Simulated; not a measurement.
# WSe2: the cell at several levels of theory

Aim: relax a WSe2 bilayer, stacking AA' with PBE-D3(BJ), r2SCAN+rVV10 and PBE-D4 and see how far the functionals disagree on the cell. This is a trial cell built on a prototype, not taken from a measured structure, and it needn't be the compound's ground state.

Code: an electronic-structure code. PAW datasets, plane waves, zero pressure. Note: simulated data, non-magnetic, for a generated structure that need not be the stable one.

### Step 1. Starting point

The sheet's in-plane cell has a = 3.809 Å, b = 3.809 Å (γ = 120.0°), and its outermost atoms lie 10.51 Å apart along the normal. Near W stand 6 Se at 2.88 Å; near Se stand 3 W at 2.88 Å.

The structure in full:

```
CELL_PARAMETERS angstrom
3.80886 0.00000 0.00000
-1.90443 3.29857 0.00000
0.00000 0.00000 28.00000
ATOMIC_POSITIONS crystal
W 0.33333 0.66667 0.37877
Se 0.66667 0.33333 0.44518
Se 0.66667 0.33333 0.31236
W 0.66667 0.33333 0.62123
Se 0.33333 0.66667 0.68764
Se 0.33333 0.66667 0.55482
```
Two periodic directions, a and b.

### Step 2. PBE-D3(BJ): cell and atoms

Input file input.yaml:

```yaml
crystal:
  lattice:
    - [3.80886081, 0.0, 0.0]
    - [-1.904430405, 3.2985702209, 0.0]
    - [0.0, 0.0, 28.0]
  atoms:
    - { symbol: W, position: [0.3333333333, 0.6666666667, 0.3787698621] }
    - { symbol: Se, position: [0.6666666667, 0.3333333333, 0.4451785714] }
    - { symbol: Se, position: [0.6666666667, 0.3333333333, 0.3123611529] }
    - { symbol: W, position: [0.6666666667, 0.3333333333, 0.6212301379] }
    - { symbol: Se, position: [0.3333333333, 0.6666666667, 0.6876388471] }
    - { symbol: Se, position: [0.3333333333, 0.6666666667, 0.5548214286] }
  periodic: [true, true, false]
kpoints:
  mp_grid: { grid: [12, 12, 1] }
hamiltonian:
  xc: pbe
  dispersion: d3bj
scf:
  occupations: { method: fermi_dirac, width: 0.02 }
relax:
  f_tol: 0.005
  cell: {}
```

Log:

```text
Warning: crystal.periodic: the lattice vector that does not repeat stood 0.000° off the slab's normal, 28.000 Å along it as the deck builds it. The run solves the slab on a vector along the normal, 44.816 Å long, with every atom where it was (on the deck's vector they left 17.49 Å outside them, and the widest stretch free of ions among them is 3.07 Å). A fractional position that the run reports is one of the run's cell, which starts as this one, and not of the deck's: it goes into a deck with that cell's vectors. The slab on that cell runs as it stands in a deck that lists each atom with its symbol and moment, types crystal.periodic and leaves out crystal.checkpoint, crystal.saddle_side, crystal.structure_sha256, crystal.space_group, crystal.setting, crystal.reduce_to_primitive, crystal.supercell, crystal.defects and each atom's wyckoff. Where those keys changed the vectors of the plane, lay the indices of each lattice_plane and lattice_line anew on these rows. Along the normal they count this vector already. An outside_sphere can name other atoms there (type this run's as sites). In the order of the run's atom list the slab is: crystal.lattice: [[3.80886081, 0.0, 0.0], [-1.904430405, 3.2985702209, 0.0], [0.0, -0.0, 44.8155508752]]; position: [0.3333333333, 0.6666666667, 0.23664901873757613]; position: [0.6666666667, 0.3333333333, 0.2781400597732666]; position: [0.6666666667, 0.3333333333, 0.1951579777643639]; position: [0.6666666667, 0.3333333333, 0.38813410794925046]; position: [0.3333333333, 0.6666666667, 0.4296251489224627]; position: [0.3333333333, 0.6666666667, 0.3466430669135599];
crystal.periodic: the lattice vector that does not repeat stood 0.000° off the slab's normal, 28.000 Å along it as the deck builds it. The run solves the slab on a vector along the normal, 44.816 Å long, with every atom where it was (on the deck's vector they left 17.49 Å outside them, and the widest stretch free of ions among them is 3.07 Å). A fractional position that the run reports is one of the run's cell, which starts as this one, and not of the deck's: it goes into a deck with that cell's vectors. The slab on that cell runs as it stands in a deck that lists each atom with its symbol and moment, types crystal.periodic and leaves out crystal.checkpoint, crystal.saddle_side, crystal.structure_sha256, crystal.space_group, crystal.setting, crystal.reduce_to_primitive, crystal.supercell, crystal.defects and each atom's wyckoff. Where those keys changed the vectors of the plane, lay the indices of each lattice_plane and lattice_line anew on these rows. Along the normal they count this vector already. An outside_sphere can name other atoms there (type this run's as sites). In the order of the run's atom list the slab is: crystal.lattice: [[3.80886081, 0.0, 0.0], [-1.904430405, 3.2985702209, 0.0], [0.0, -0.0, 44.8155508752]]; position: [0.3333333333, 0.6666666667, 0.23664901873757613]; position: [0.6666666667, 0.3333333333, 0.2781400597732666]; position: [0.6666666667, 0.3333333333, 0.1951579777643639]; position: [0.6666666667, 0.3333333333, 0.38813410794925046]; position: [0.3333333333, 0.6666666667, 0.4296251489224627]; position: [0.3333333333, 0.6666666667, 0.3466430669135599];
Engine: dft, x86_64-unknown-linux-gnu
Pseudopotentials: kind: paw
Pseudopotential: W, paw, valence charge 14, recommended cutoff 420 eV (normal), W.paw
Pseudopotential: Se, paw, valence charge 16, recommended cutoff 420 eV (normal), Se.paw
Functional definition: PBE
  parameter kappa = 0.804
  parameter beta = 0.06672455060314922
  exchange = pbe_x(kappa = kappa, mu = beta*pi^2/3)
  correlation = pbe_c(beta = beta)
Crystal: 6 atoms, lattice volume = 563.053 Å³
Basis set: ecut = 420 eV, 10973 PW (Γ), exchange–correlation on 54×54×600 points (8 copies of the dense FFT grid, shifted against one another)
Bands: 56, of which v1, the nominal top of the filled ones, is band 46 counted from 1 (45 counted from 0)
Symmetry: 12 space group operations
Space group: P-3m1 (ITA 164), of the structure as read, at distance tolerance 8.3e-5 Å
k-points: 19 of 144
Non-local potential: W, projectors of the file, l = 0: 3, l = 1: 2, l = 2: 2, l = 3: 1
Non-local potential: Se, projectors of the file, l = 0: 2, l = 1: 2, l = 2: 3, l = 3: 1
PAW form: soft (Blöchl's): semilocal exchange-correlation on the pseudo side does not see the compensation charge
PAW one-centre angular grid: W, 590 points (default); XC on 64 Gauss nodes
PAW one-centre angular grid: Se, 590 points (default); XC on 64 Gauss nodes
Initial density: superposition of atomic densities (neutral atoms: chi_scale 0, normalization atom), corrected by the library's trained network
Initial wavefunctions: pseudopotential atomic-orbital guess
Functional: x = pbe(κ = 0.804, μ = 0.2195149727645171), c = pbe(β = 0.06672455060314922)
SCF iter   1: F=—  HF=-42646.026628 eV  |F-HF|=—  |Δ(HF+E_count)|=         —  Δρ=3.21e-3  dr2=1.58e-1  ethr=1.77e-3  ⟨swp⟩=13.6  Hψ=5177  notcnv=0
preconditioner: auto → Resta (q_TF=auto, 2.017 Å⁻¹)  ε∞=3.1  [insulator: Δε(μ)=0.688 eV  Ē_g=6.555 eV  σ=0.020 eV  W_gap=1.00  n_scr=82 (ndim 8)  ℏωp=9.4 eV  f_vac=0.691  D(μ)=0.00/eV (n_scr^D=0)  ε∞_Penn≈3.1  vacuum switching on, ρ_ref=3.1e-3 e/Å³]
SCF iter   2: F=—  HF=-42646.041362 eV  |F-HF|=—  |Δ(HF+E_count)|=   1.47e-2  Δρ=3.98e-3  dr2=2.72e-1  ethr=1.72e-4  ⟨swp⟩=3.6  Hψ=2173  notcnv=0  defer=38
SCF iter   3: F=—  HF=-42646.013476 eV  |F-HF|=—  |Δ(HF+E_count)|=   2.79e-2  Δρ=9.35e-4  dr2=3.28e-3  ethr=1.72e-4  ⟨swp⟩=2.6  Hψ=1477  notcnv=0  defer=38
SCF iter   4: F=—  HF=-42646.017299 eV  |F-HF|=—  |Δ(HF+E_count)|=   3.82e-3  Δρ=3.19e-4  dr2=1.72e-3  ethr=3.57e-6  ⟨swp⟩=3.0  Hψ=2457  notcnv=0  defer=38
SCF iter   5: F=—  HF=-42646.017295 eV  |F-HF|=—  |Δ(HF+E_count)|=   4.30e-6  Δρ=1.73e-4  dr2=6.85e-4  ethr=1.87e-6  ⟨swp⟩=2.3  Hψ=1328  notcnv=0  defer=38
SCF iter   6: F=—  HF=-42646.016807 eV  |F-HF|=—  |Δ(HF+E_count)|=   4.88e-4  Δρ=8.11e-5  dr2=1.71e-4  ethr=7.45e-7  ⟨swp⟩=3.0  Hψ=1451  notcnv=0  defer=38
SCF iter   7: F=—  HF=-42646.016916 eV  |F-HF|=—  |Δ(HF+E_count)|=   1.09e-4  Δρ=3.88e-5  dr2=2.29e-5  ethr=1.85e-7  ⟨swp⟩=2.2  Hψ=1316  notcnv=0  defer=38
SCF iter   8: F=—  HF=-42646.016871 eV  |F-HF|=—  |Δ(HF+E_count)|=   4.43e-5  Δρ=9.82e-6  dr2=1.37e-6  ethr=2.49e-8  ⟨swp⟩=2.1  Hψ=1427  notcnv=0  defer=38
SCF iter   9: F=—  HF=-42646.016871 eV  |F-HF|=—  |Δ(HF+E_count)|=   1.22e-7  Δρ=3.45e-6  dr2=1.35e-7  ethr=1.49e-9  ⟨swp⟩=3.4  Hψ=2025  notcnv=0  defer=38
SCF iter  10: F=-42646.016871 eV  HF=-42646.016871 eV  |F-HF|=2.95e-8  |Δ(HF+E_count)|=   2.60e-8  Δρ=3.47e-7  dr2=1.41e-9  ethr=1.09e-10  ⟨swp⟩=5.9  Hψ=3708  notcnv=0
SCF 1 converged in 10 iterations: F = -42646.016871 eV  dr2 = 1.41e-9
relax step   1: F+E_penalty+E_count = -42646.01687119 eV  Δ(F+E_penalty+E_count) = +0.000e0 eV  max|allowed force component| = 3.308e0 eV/Å  Δτ_max = 0.0000 Å  P = -31.662 N/m  Ω = 563.053 Å³  fix = [c, alpha, beta]  reactions: c +0.000 N/m  (10 SCF iters, dr2 threshold 1.00e-7 eV, accepted)
[... from here on, the SCF cycles and remarks between the steps are left out ...]
relax step   2: F+E_penalty+E_count = -42649.00526742 eV  Δ(F+E_penalty+E_count) = -2.988e0 eV  max|allowed force component| = 1.589e0 eV/Å  Δτ_max = 0.1941 Å  P = -28.039 N/m  Ω = 537.707 Å³  energy of the carried Pulay correction = +6.318e-4 eV  fix = [c, alpha, beta]  reactions: c -0.000 N/m  (9 SCF iters, dr2 threshold 6.00e-7 eV, accepted)
relax step   3: F+E_penalty+E_count = -42650.66877827 eV  Δ(F+E_penalty+E_count) = -1.664e0 eV  max|allowed force component| = 6.784e-1 eV/Å  Δτ_max = 0.1129 Å  P = -15.361 N/m  Ω = 485.380 Å³  energy of the carried Pulay correction = +2.033e-3 eV  fix = [c, alpha, beta]  reactions: c -0.000 N/m  (9 SCF iters, dr2 threshold 6.00e-7 eV, accepted)
relax step   4: F+E_penalty+E_count = -42651.54918972 eV  Δ(F+E_penalty+E_count) = -8.804e-1 eV  max|allowed force component| = 1.408e-1 eV/Å  Δτ_max = 0.1097 Å  P = -5.665 N/m  Ω = 436.318 Å³  energy of the carried Pulay correction = +3.481e-3 eV  fix = [c, alpha, beta]  reactions: c -0.000 N/m  (8 SCF iters, dr2 threshold 6.00e-7 eV, accepted)
relax step   5: F+E_penalty+E_count = -42651.65146162 eV  Δ(F+E_penalty+E_count) = -1.023e-1 eV  max|allowed force component| = 5.953e-2 eV/Å  Δτ_max = 0.1937 Å  P = +1.611 N/m  Ω = 414.418 Å³  energy of the carried Pulay correction = +4.174e-3 eV  fix = [c, alpha, beta]  reactions: c +0.000 N/m  (8 SCF iters, dr2 threshold 6.00e-7 eV, accepted)
relax step   6: F+E_penalty+E_count = -42651.65479410 eV  Δ(F+E_penalty+E_count) = -3.332e-3 eV  max|allowed force component| = 4.407e-2 eV/Å  Δτ_max = 0.0104 Å  P = -0.404 N/m  Ω = 418.967 Å³  energy of the carried Pulay correction = +4.028e-3 eV  fix = [c, alpha, beta]  reactions: c -0.000 N/m  (6 SCF iters, dr2 threshold 6.00e-7 eV, accepted)
relax step   7: F+E_penalty+E_count = -42651.65520002 eV  Δ(F+E_penalty+E_count) = -4.059e-4 eV  max|allowed force component| = 1.442e-2 eV/Å  Δτ_max = 0.0093 Å  P = -0.216 N/m  Ω = 418.658 Å³  energy of the carried Pulay correction = +4.038e-3 eV  fix = [c, alpha, beta]  reactions: c -0.000 N/m  (7 SCF iters, dr2 threshold 1.21e-7 eV, accepted)
relax step   8: F+E_penalty+E_count = -42651.65531117 eV  Δ(F+E_penalty+E_count) = -1.111e-4 eV  max|allowed force component| = 5.987e-4 eV/Å  Δτ_max = 0.0036 Å  P = -0.008 N/m  Ω = 418.192 Å³  energy of the carried Pulay correction = +4.052e-3 eV  fix = [c, alpha, beta]  reactions: c -0.000 N/m  (7 SCF iters, dr2 threshold 2.78e-8 eV, accepted)
relax step   9: F+E_penalty+E_count = -42651.65174259 eV  Δ(F+E_penalty+E_count) = +3.569e-3 eV  max|allowed force component| = 1.006e-3 eV/Å  Δτ_max = 0.0000 Å  P = -0.014 N/m  Ω = 418.192 Å³  fix = [c, alpha, beta]  reactions: c -0.000 N/m  stress off target by 1.43e-2 N/m on what of the cell is left free  SCF on the basis re-selected at this cell (its energy is not comparable with the rows above)  (8 SCF iters)
basis re-selected at this cell: Δ(F+E_penalty+E_count) = +3.569e-3 eV, ΔP = -0.006 N/m vs the last step (what re-selecting the basis moved, of the pressure what is left beyond the Pulay correction that the steps carried, after the strain that the cell walked since its last selection, with what the two solves' SCF thresholds leave and, on support functions, any second-order correction that the steps lacked; it is no measure of the basis error at this ecutwfc). The dense FFT grid was sized anew with the basis: this SCF ran on 24×24×300 points, the steps before it on 27×27×300, so part of this shift can come from that change (see relax.cell in the input reference). This SCF's stress stands 1.43e-2 N/m from its target on what of the cell is left free (relax.cell.stress_2d_tol is 5.00e-2 N/m) and its largest allowed force component is 1.01e-3 eV/Å (relax.f_tol is 5.00e-3 eV/Å): within both
SCF converged after 8 iterations
Free energy (F): -42651.651743 eV
Harris-Foulkes:  -42651.651743 eV  (|F-HF|=5.09e-11)
Internal energy: -42651.651743 eV  (E = F + TS)
E sigma→0 (E₀):  -42651.651743 eV
Fermi energy:    -4.296989 eV
--- Per-component energies (eV) ---
  E_band       = -3312.339187
  E_kinetic    = 1378.862757
  E_local      = -597158.974779  (includes V_loc(G=0)·N_el)
  E_nonlocal   = -2379.776968
  E_hartree    = 297548.415422
  E_xc         = -952.913349
  E_vxc        = -873.351588  (∫ρ·V_xc dr)
  E_paw        = -24771.118091  (= ΣΔE_a)
  E_vpaw       = 624.073638  (= ΣTr[D̂ρ^β])
  E_aug_tail   = -0.002504  (compensation charges beyond the density's cutoff)
  E_ewald      = 283686.275662
  E_disp       = -2.419892  (pairwise vdW)
  E_smearing   = -0.000000  (= −TS)
  E_closure    = -0.000000  (closes the sum)
  Σ components = -42651.651743   (vs F -42651.651743, Δ=0.00e0)
--- Forces (eV/Å), atoms counted from 1 ---
  atom   1  W      0.00000000    -0.00000000    -0.00047639
  atom   2  Se    -0.00000000     0.00000000     0.00009947
  atom   3  Se    -0.00000000     0.00000000    -0.00100619
  atom   4  W     -0.00000000     0.00000000     0.00047639
  atom   5  Se     0.00000000    -0.00000000     0.00100619
  atom   6  Se     0.00000000    -0.00000000    -0.00009947
  max |Σ_I F_I| component: 5.42e-20 eV/Å
--- 2D stress c σ (N/m, compression-positive) ---
       -0.014350       0.000000       0.000000
        0.000000      -0.014350      -0.000000
        0.000000      -0.000000      -0.000000
  P = ½ c Tr σ = -0.0143 N/m
--- Band table (eV; the first three rows and the last of 19) ---
  k-point 0: bands = ["-79.0129", "-79.0129", "-52.6148", "-52.6148", "-52.6147", "-52.6147", "-52.5967", "-52.5967", "-52.5967", "-52.5967", "-52.5877", "-52.5877", "-52.5872", "-52.5872", "-52.5762", "-52.5759", "-52.5640", "-52.5640", "-52.5640", "-52.5640", "-52.5505", "-52.5505", "-43.3031", "-43.3031", "-43.1630", "-43.1630", "-43.1630", "-43.1630", "-19.9919", "-19.8274", "-18.7858", "-18.5364", "-11.6861", "-11.0458", "-7.9418", "-7.3680", "-7.3680", "-7.3567", "-7.3567", "-6.6976", "-6.2479", "-6.2479", "-6.2130", "-6.2130", "-5.6595", "-4.9210", "-2.1124", "-2.1124", "-2.0609", "-2.0609", "-1.9675 (-1.9675°)", "-1.9675 (-1.9675°)", "-1.8586 (-1.8586°)", "-1.8586 (-1.8586°)", "-0.6690", "-0.5628"]
[... 3 lines left out ...]
  ° read free of the cell's end (the report's vacuum.weakly_bound_levels)
--- Relaxed structure (8 steps of the walk, 8 accepted, 1 SCFs on fresh bases) ---
  F+E_penalty+E_count = -42651.65174259 eV   max|allowed force component| = 1.006e-3 eV/Å   (the final SCF, on the basis selected at the relaxed cell)
  cell:  # Å, volume = 418.1925 Å³
    - [3.2825278394937083, 0.0, 1.6679397629977858e-128]
    - [-1.6412639197468541, 2.8427524976311997, -3.690621782323102e-128]
    - [1.96251958353495e-127, -3.881149104609253e-127, 44.8155508752]
  atoms:
    - { symbol: W, position: [0.3333333333333333, 0.6666666666666666, 0.24097880838979988] }
    - { symbol: Se, position: [0.6666666666666665, 0.3333333333333333, 0.2785592125014266] }
    - { symbol: Se, position: [0.6666666666666665, 0.3333333333333333, 0.2033829538389832] }
    - { symbol: W, position: [0.6666666666666665, 0.3333333333333333, 0.3838043182970267] }
    - { symbol: Se, position: [0.3333333333333333, 0.6666666666666666, 0.42140017284784326] }
    - { symbol: Se, position: [0.3333333333333333, 0.6666666666666666, 0.34622391418539983] }
```

Run time: 48 s. Hardware: 1 × NVIDIA H100 80GB HBM3 with 2 threads of AMD EPYC 7R13 (Zen 3), shared host; peak host memory 1.4 GiB.

Ionic steps:

```csv
step,energy change (meV/atom),largest force (eV/Å),area (Å²/atom)
1,0.0,3.3079,2.094
2,-498.1,1.5892,2.000
3,-775.3,0.6784,1.805
4,-922.1,0.1408,1.623
5,-939.1,0.0595,1.541
6,-939.7,0.0441,1.558
7,-939.7,0.0144,1.557
8,-939.7,0.0006,1.555
9,-939.1,0.0010,1.555
```

The table lists every geometry solved, with passes on a fresh basis, whose energies don't compare exactly with the rows above.

|  | before | after | change |
| --- | --- | --- | --- |
| a (Å) | 3.809 | 3.283 | -13.82 % |
| area (Å²/atom) | 2.094 | 1.555 | -25.73 % |
| shortest distance (Å) | 2.880 | 2.535 | -11.96 % |
| thickness (Å) | 10.508 | 9.771 | -0.737 Å |

(Part 1 of 3 ends here.)
